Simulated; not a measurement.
# Ca3ZnC (element-swapped structure): how the settings move a single-point run

Question: which choices in the input matter for Ca3ZnC (element-swapped structure)?

Computed with an electronic-structure code (reference: DFT r2SCAN, plane waves, PAW, scalar-relativistic, no spin polarisation, unless a step's input says otherwise).

## 1. The structure to begin with

It takes space group Pm-3m (No. 221, cubic). Conventional cell: a = 4.558 Å, b = 4.558 Å, c = 4.558 Å, α = 90.00°, β = 90.00°, γ = 90.00°. C (site symmetry m-3m) has 6 Ca at 2.28 Å as nearest neighbours. Zn (site symmetry m-3m) has 12 Ca at 3.22 Å as nearest neighbours. Ca (site symmetry 4/mmm) is surrounded by 2 C at 2.28 Å.

As a file:

```xyz
5
Lattice="4.5580 0.0000 0.0000 0.0000 4.5580 0.0000 0.0000 0.0000 4.5580" Properties=species:S:1:pos:R:3 pbc="T T T"
C     2.2790    2.2790    2.2790
Zn    0.0000    0.0000    0.0000
Ca    0.0000    2.2790    2.2790
Ca    2.2790    0.0000    2.2790
Ca    2.2790    2.2790    0.0000
```

## 2. Reference

File input.yaml:

```yaml
crystal:
  lattice:
    - [4.557962, 0.0, 0.0]
    - [0.0, 4.557962, 0.0]
    - [0.0, 0.0, 4.557962]
  atoms:
    - { symbol: C, position: [0.5, 0.5, 0.5] }
    - { symbol: Zn, position: [0.0, 0.0, 0.0] }
    - { symbol: Ca, position: [0.0, 0.5, 0.5] }
    - { symbol: Ca, position: [0.5, 0.0, 0.5] }
    - { symbol: Ca, position: [0.5, 0.5, 0.0] }
  symmetry: { tolerance: 0.0003 }
kpoints:
  mp_grid: { grid: [4, 4, 4], shift: [0, 0, 0] }
magnetization:
  spin_polarized: false
scf:
  occupations: { method: fermi_dirac, width: 0.0151 }
hamiltonian:
  pseudopotentials: { kind: paw }
  xc: r2scan
basis:
  ecutwfc: 500
output:
  forces: true
  stress: true
  eigenvalues: true
```

Command:

```
$ dft run input.yaml --threads 1 --pin off --max-ram 2560MiB --backend cpu --events-out ev --progress --plain --runs-dir out
```

What it wrote, cut to the lines that bear on the results:

```text
Warning: RAYON_NUM_THREADS=1 ignored (pool sized by the plan → 1); use --threads N
[...]
Pseudopotentials: kind: paw
Pseudopotential: C, paw, valence charge 4, recommended cutoff 500 eV (meta_gga), C.paw
Pseudopotential: Zn, paw, valence charge 12, recommended cutoff 500 eV (meta_gga), Zn.paw
Pseudopotential: Ca, paw, valence charge 10, recommended cutoff 500 eV (meta_gga), Ca.paw
Functional definition: r2SCAN
[...]
Crystal: 5 atoms, lattice volume = 94.692 Å³
Basis set: ecut = 500 eV, 2469 PW (Γ), exchange–correlation on 144×144×144 points (64 copies of the dense FFT grid, shifted against one another)
Bands: 28, of which v1, the nominal top of the filled ones, is band 23 counted from 1 (22 counted from 0)
Symmetry: 48 space group operations
Space group: Pm-3m (ITA 221), of the structure as read, at distance tolerance 1.4e-3 Å
k-points: 10 of 64
[...]
SCF iter   1: F=—  HF=-9039.685879 eV  |F-HF|=—  |Δ(HF+E_count)|=         —  Δρ=1.17e-2  dr2=1.80e-1  dr2_τ=1.75e-1  ethr=1.77e-3  ⟨swp⟩=7.8  Hψ=1354  notcnv=0
[...]
SCF iter  11: F=-9039.925549 eV  HF=-9039.925549 eV  |F-HF|=2.99e-8  |Δ(HF+E_count)|=   2.10e-8  Δρ=4.81e-6  dr2=3.83e-8  dr2_τ=3.16e-10  ethr=2.17e-10  ⟨swp⟩=4.3  Hψ=962  notcnv=0
[...]
SCF converged after 11 iterations
Free energy (F): -9039.925549 eV
[...]
E sigma→0 (E₀):  -9039.920819 eV
Entropy (-TS):   -0.009461 eV (-1.892 meV/atom)
Fermi energy:    9.376264 eV
[...]
--- Forces (eV/Å), atoms counted from 1 ---
  atom   1  C      0.00000000    -0.00000000     0.00000000
  atom   2  Zn    -0.00000000     0.00000000     0.00000000
  atom   3  Ca     0.00000000    -0.00000000     0.00000000
  atom   4  Ca     0.00000000    -0.00000000     0.00000000
  atom   5  Ca     0.00000000    -0.00000000     0.00000000
[...]
--- Stress (GPa, compression-positive) ---
       22.024922      -0.000000       0.000000
       -0.000000      22.024922       0.000000
        0.000000       0.000000      22.024922
  P = ⅓ Tr σ = 22.0249 GPa (220.249 kbar)
--- Band table (eV; the first three rows and the last of 10) ---
[...]
```

Run time: 7 s. Hardware: 1 thread of an Arm CPU, shared host; peak memory 0.54 GiB.

## 3. Variant: dispersion d3bjatm

Changes to input.yaml since step 2:

```diff
@@ -21,2 +21,3 @@
   xc: r2scan
+  dispersion: d3bjatm
 basis:
```

Command:

```
$ dft run input.yaml --threads 1 --pin off --max-ram 2560MiB --backend cpu --events-out ev --progress --plain --runs-dir out
```

What it wrote, cut to the lines that bear on the results:

```text
Warning: RAYON_NUM_THREADS=1 ignored (pool sized by the plan → 1); use --threads N
[...]
[... 5 set-up lines as earlier in the session ...]
[...]
Crystal: 5 atoms, lattice volume = 94.692 Å³
Basis set: ecut = 500 eV, 2469 PW (Γ), exchange–correlation on 144×144×144 points (64 copies of the dense FFT grid, shifted against one another)
Bands: 28, of which v1, the nominal top of the filled ones, is band 23 counted from 1 (22 counted from 0)
[... 2 set-up lines as earlier in the session ...]
k-points: 10 of 64
[...]
SCF iter   1: F=—  HF=-9040.400545 eV  |F-HF|=—  |Δ(HF+E_count)|=         —  Δρ=1.17e-2  dr2=1.80e-1  dr2_τ=1.75e-1  ethr=1.77e-3  ⟨swp⟩=7.8  Hψ=1354  notcnv=0
[...]
SCF iter  11: F=-9040.640215 eV  HF=-9040.640215 eV  |F-HF|=2.99e-8  |Δ(HF+E_count)|=   2.10e-8  Δρ=4.81e-6  dr2=3.83e-8  dr2_τ=3.16e-10  ethr=2.17e-10  ⟨swp⟩=4.3  Hψ=962  notcnv=0
[...]
SCF converged after 11 iterations
Free energy (F): -9040.640215 eV
[...]
E sigma→0 (E₀):  -9040.635485 eV
Entropy (-TS):   -0.009461 eV (-1.892 meV/atom)
Fermi energy:    9.376264 eV
[...]
--- Forces (eV/Å), atoms counted from 1 ---
  atom   1  C      0.00000000     0.00000000     0.00000000
  atom   2  Zn    -0.00000000     0.00000000     0.00000000
  atom   3  Ca     0.00000000     0.00000000    -0.00000000
  atom   4  Ca     0.00000000    -0.00000000    -0.00000000
  atom   5  Ca     0.00000000    -0.00000000     0.00000000
[...]
--- Stress (GPa, compression-positive) ---
       20.973088      -0.000000       0.000000
       -0.000000      20.973088       0.000000
        0.000000       0.000000      20.973088
  P = ⅓ Tr σ = 20.9731 GPa (209.731 kbar)
--- Band table (eV; the first three rows and the last of 10) ---
[...]
```

Wall time 7.3 s (1 thread of an Arm CPU, shared host); peak memory 0.54 GiB.

The energy moves by -142.9 meV/atom, nearly all of it the dispersion term itself (-142.9 meV/atom); that offset belongs to the model and is no gain or loss of stability; the pressure goes from 22.0 to 21.0 GPa.

## 4. Changed: chi_scale 0.3

Changes to input.yaml since step 2:

```diff
@@ -18,2 +18,3 @@
   occupations: { method: fermi_dirac, width: 0.0151 }
+  initial_density: { chi_scale: 0.3 }
 hamiltonian:
```

Command:

```
$ dft run input.yaml --threads 1 --pin off --max-ram 2560MiB --backend cpu --events-out ev --progress --plain --runs-dir out
```

What it wrote, cut to the lines that bear on the results:

```text
Warning: RAYON_NUM_THREADS=1 ignored (pool sized by the plan → 1); use --threads N
[...]
[... 5 set-up lines as earlier in the session ...]
[...]
Crystal: 5 atoms, lattice volume = 94.692 Å³
Basis set: ecut = 500 eV, 2469 PW (Γ), exchange–correlation on 144×144×144 points (64 copies of the dense FFT grid, shifted against one another)
Bands: 28, of which v1, the nominal top of the filled ones, is band 23 counted from 1 (22 counted from 0)
[... 2 set-up lines as earlier in the session ...]
k-points: 10 of 64
[...]
SCF iter   1: F=—  HF=-9049.606600 eV  |F-HF|=—  |Δ(HF+E_count)|=         —  Δρ=4.25e-1  dr2=1.61e2  dr2_τ=8.23e-1  ethr=3.10e-3  ⟨swp⟩=7.9  Hψ=1407  notcnv=0
[...]
SCF iter  12: F=-9039.925549 eV  HF=-9039.925549 eV  |F-HF|=9.56e-9  |Δ(HF+E_count)|=   1.63e-7  Δρ=6.18e-6  dr2=5.03e-8  dr2_τ=5.75e-9  ethr=2.17e-10  ⟨swp⟩=5.9  Hψ=1314  notcnv=0
[...]
SCF converged after 12 iterations
Free energy (F): -9039.925549 eV
[...]
E sigma→0 (E₀):  -9039.920819 eV
Entropy (-TS):   -0.009460 eV (-1.892 meV/atom)
Fermi energy:    9.376221 eV
[...]
--- Forces (eV/Å), atoms counted from 1 ---
  atom   1  C      0.00000000    -0.00000000     0.00000000
  atom   2  Zn    -0.00000000     0.00000000     0.00000000
  atom   3  Ca     0.00000000     0.00000000    -0.00000000
  atom   4  Ca     0.00000000    -0.00000000    -0.00000000
  atom   5  Ca     0.00000000    -0.00000000     0.00000000
[...]
--- Stress (GPa, compression-positive) ---
       22.024615      -0.000000       0.000000
       -0.000000      22.024615       0.000000
        0.000000      -0.000000      22.024615
  P = ⅓ Tr σ = 22.0246 GPa (220.246 kbar)
--- Band table (eV; the first three rows and the last of 10) ---
[...]
```

Run time: 8.2 s. Hardware: 1 thread of an Arm CPU, shared host; peak memory 0.53 GiB.

Same state: the changed start leaves the energy within 0.5 meV/atom. Cost: 12 SCF cycles against 11.

## 5. Variant: dispersion d4

Changes to input.yaml since step 2:

```diff
@@ -21,2 +21,3 @@
   xc: r2scan
+  dispersion: d4
 basis:
```

Command:

```
$ dft run input.yaml --threads 1 --pin off --max-ram 2560MiB --backend cpu --events-out ev --progress --plain --runs-dir out
```

What it wrote, cut to the lines that bear on the results:

```text
Warning: RAYON_NUM_THREADS=1 ignored (pool sized by the plan → 1); use --threads N
[...]
[... 5 set-up lines as earlier in the session ...]
[...]
Crystal: 5 atoms, lattice volume = 94.692 Å³
Basis set: ecut = 500 eV, 2469 PW (Γ), exchange–correlation on 144×144×144 points (64 copies of the dense FFT grid, shifted against one another)
Bands: 28, of which v1, the nominal top of the filled ones, is band 23 counted from 1 (22 counted from 0)
[... 2 set-up lines as earlier in the session ...]
k-points: 10 of 64
[...]
SCF iter   1: F=—  HF=-9039.996752 eV  |F-HF|=—  |Δ(HF+E_count)|=         —  Δρ=1.17e-2  dr2=1.80e-1  dr2_τ=1.75e-1  ethr=1.77e-3  ⟨swp⟩=7.8  Hψ=1354  notcnv=0
[...]
SCF iter  11: F=-9040.236422 eV  HF=-9040.236422 eV  |F-HF|=2.99e-8  |Δ(HF+E_count)|=   2.10e-8  Δρ=4.81e-6  dr2=3.83e-8  dr2_τ=3.16e-10  ethr=2.17e-10  ⟨swp⟩=4.3  Hψ=962  notcnv=0
[...]
SCF converged after 11 iterations
Free energy (F): -9040.236422 eV
[...]
E sigma→0 (E₀):  -9040.231692 eV
Entropy (-TS):   -0.009461 eV (-1.892 meV/atom)
Fermi energy:    9.376264 eV
[...]
--- Forces (eV/Å), atoms counted from 1 ---
  atom   1  C      0.00000000    -0.00000000     0.00000000
  atom   2  Zn    -0.00000000     0.00000000     0.00000000
  atom   3  Ca     0.00000000    -0.00000000     0.00000000
  atom   4  Ca    -0.00000000    -0.00000000     0.00000000
  atom   5  Ca     0.00000000     0.00000000     0.00000000
[...]
--- Stress (GPa, compression-positive) ---
       21.496109      -0.000000      -0.000000
       -0.000000      21.496109       0.000000
       -0.000000       0.000000      21.496109
  P = ⅓ Tr σ = 21.4961 GPa (214.961 kbar)
--- Band table (eV; the first three rows and the last of 10) ---
[...]
```

Wall time 7.4 s (1 thread of an Arm CPU, shared host); peak memory 0.54 GiB.

The energy moves by -62.2 meV/atom, nearly all of it the dispersion term itself (-62.2 meV/atom); that offset belongs to the model and is no gain or loss of stability; the pressure goes from 22.0 to 21.5 GPa.

## 6. Changing settings: n_extra_bands 32

Changes to input.yaml since step 2:

```diff
@@ -18,2 +18,3 @@
   occupations: { method: fermi_dirac, width: 0.0151 }
+  n_extra_bands: 32
 hamiltonian:
```

Command:

```
$ dft run input.yaml --threads 1 --pin off --max-ram 2560MiB --backend cpu --events-out ev --progress --plain --runs-dir out
```

What it wrote, cut to the lines that bear on the results:

```text
Warning: RAYON_NUM_THREADS=1 ignored (pool sized by the plan → 1); use --threads N
scf.n_extra_bands = 32 over 23 filled bands (N_el = 46.0): the run solves 55 bands
[...]
[... 5 set-up lines as earlier in the session ...]
[...]
Crystal: 5 atoms, lattice volume = 94.692 Å³
Basis set: ecut = 500 eV, 2469 PW (Γ), exchange–correlation on 144×144×144 points (64 copies of the dense FFT grid, shifted against one another)
Bands: 55, of which v1, the nominal top of the filled ones, is band 23 counted from 1 (22 counted from 0)
[... 1 set-up line as earlier in the session ...]
[...]
SCF iter  10: F=-9039.925549 eV  HF=-9039.925549 eV  |F-HF|=7.05e-8  |Δ(HF+E_count)|=   6.43e-8  Δρ=5.93e-6  dr2=9.15e-8  dr2_τ=3.03e-10  ethr=2.17e-10  ⟨swp⟩=12.1  Hψ=3307  notcnv=0
[...]
SCF converged after 10 iterations
Free energy (F): -9039.925549 eV
[...]
E sigma→0 (E₀):  -9039.920818 eV
Entropy (-TS):   -0.009462 eV (-1.892 meV/atom)
Fermi energy:    9.376266 eV
[...]
--- Forces (eV/Å), atoms counted from 1 ---
  atom   1  C      0.00000000    -0.00000000     0.00000000
  atom   2  Zn    -0.00000000     0.00000000     0.00000000
  atom   3  Ca     0.00000000     0.00000000     0.00000000
  atom   4  Ca    -0.00000000    -0.00000000    -0.00000000
  atom   5  Ca    -0.00000000    -0.00000000     0.00000000
[...]
--- Stress (GPa, compression-positive) ---
       22.024856       0.000000       0.000000
       -0.000000      22.024856       0.000000
        0.000000       0.000000      22.024856
  P = ⅓ Tr σ = 22.0249 GPa (220.249 kbar)
--- Band table (eV; the first three rows and the last of 10) ---
[...]
```

Wall time 9.3 s (1 thread of an Arm CPU, shared host); peak memory 0.55 GiB.

With the changed band count the energy agrees within 0.5 meV/atom. Cost: 10 SCF cycles against 11.

## 7. Side by side

```
                  run     ending                                     energy change  pressure (GPa)  gap (eV)  force (eV/Å)  cycles   time
            reference  converged                                                 0            22.0      0.00          0.00      11    7 s
1: dispersion d3bjatm  converged  -142.9 meV/atom (offset of the dispersion model)            21.0      0.00          0.00      11  7.3 s
     2: chi_scale 0.3  converged                                      0.0 meV/atom            22.0      0.00          0.00      12  8.2 s
     3: dispersion d4  converged   -62.2 meV/atom (offset of the dispersion model)            21.5      0.00          0.00      11  7.4 s
  4: n_extra_bands 32  converged                                      0.0 meV/atom            22.0      0.00          0.00      10  9.3 s
```

Residual by cycle in the longest SCF loop of each run; runs are numbered as in the table. The quantity is the density residual dr2, in eV.

```
cycle  reference    run 1   run 2    run 3   run 4
    1       0.18     0.18     161     0.18   0.187
    2      0.139    0.139    26.6    0.139   0.268
    3     0.0221   0.0221    6.45   0.0221  0.0131
    4    0.00822  0.00822   0.737  0.00822  0.0082
    5    0.00374  0.00374    0.59  0.00374  5.3e-4
    6    0.00178  0.00178   0.118  0.00178  3.2e-4
    7     2.8e-4   2.8e-4  0.0817   2.8e-4  4.7e-5
    8     2.8e-5   2.8e-5  0.0199   2.8e-5  8.3e-7
    9     9.7e-6   9.7e-6  2.3e-4   9.7e-6  1.7e-6
   10     6.7e-7   6.7e-7  8.4e-6   6.7e-7  9.2e-8
   11     3.8e-8   3.8e-8  2.0e-6   3.8e-8       -
   12          -        -  5.0e-8        -       -
```

**Reading.** Of the converged runs whose energies compare with the reference's, none moves it noticeably. The pressure spans 21.0 to 22.0 GPa over the reference and the converged variants. The structure is not at rest: the sound run finds 22 GPa, so these are no properties of the relaxed crystal. 

The reference has limits of its own: its mesh is coarse for a cell with so small a gap or none; the structure is made up and not relaxed.
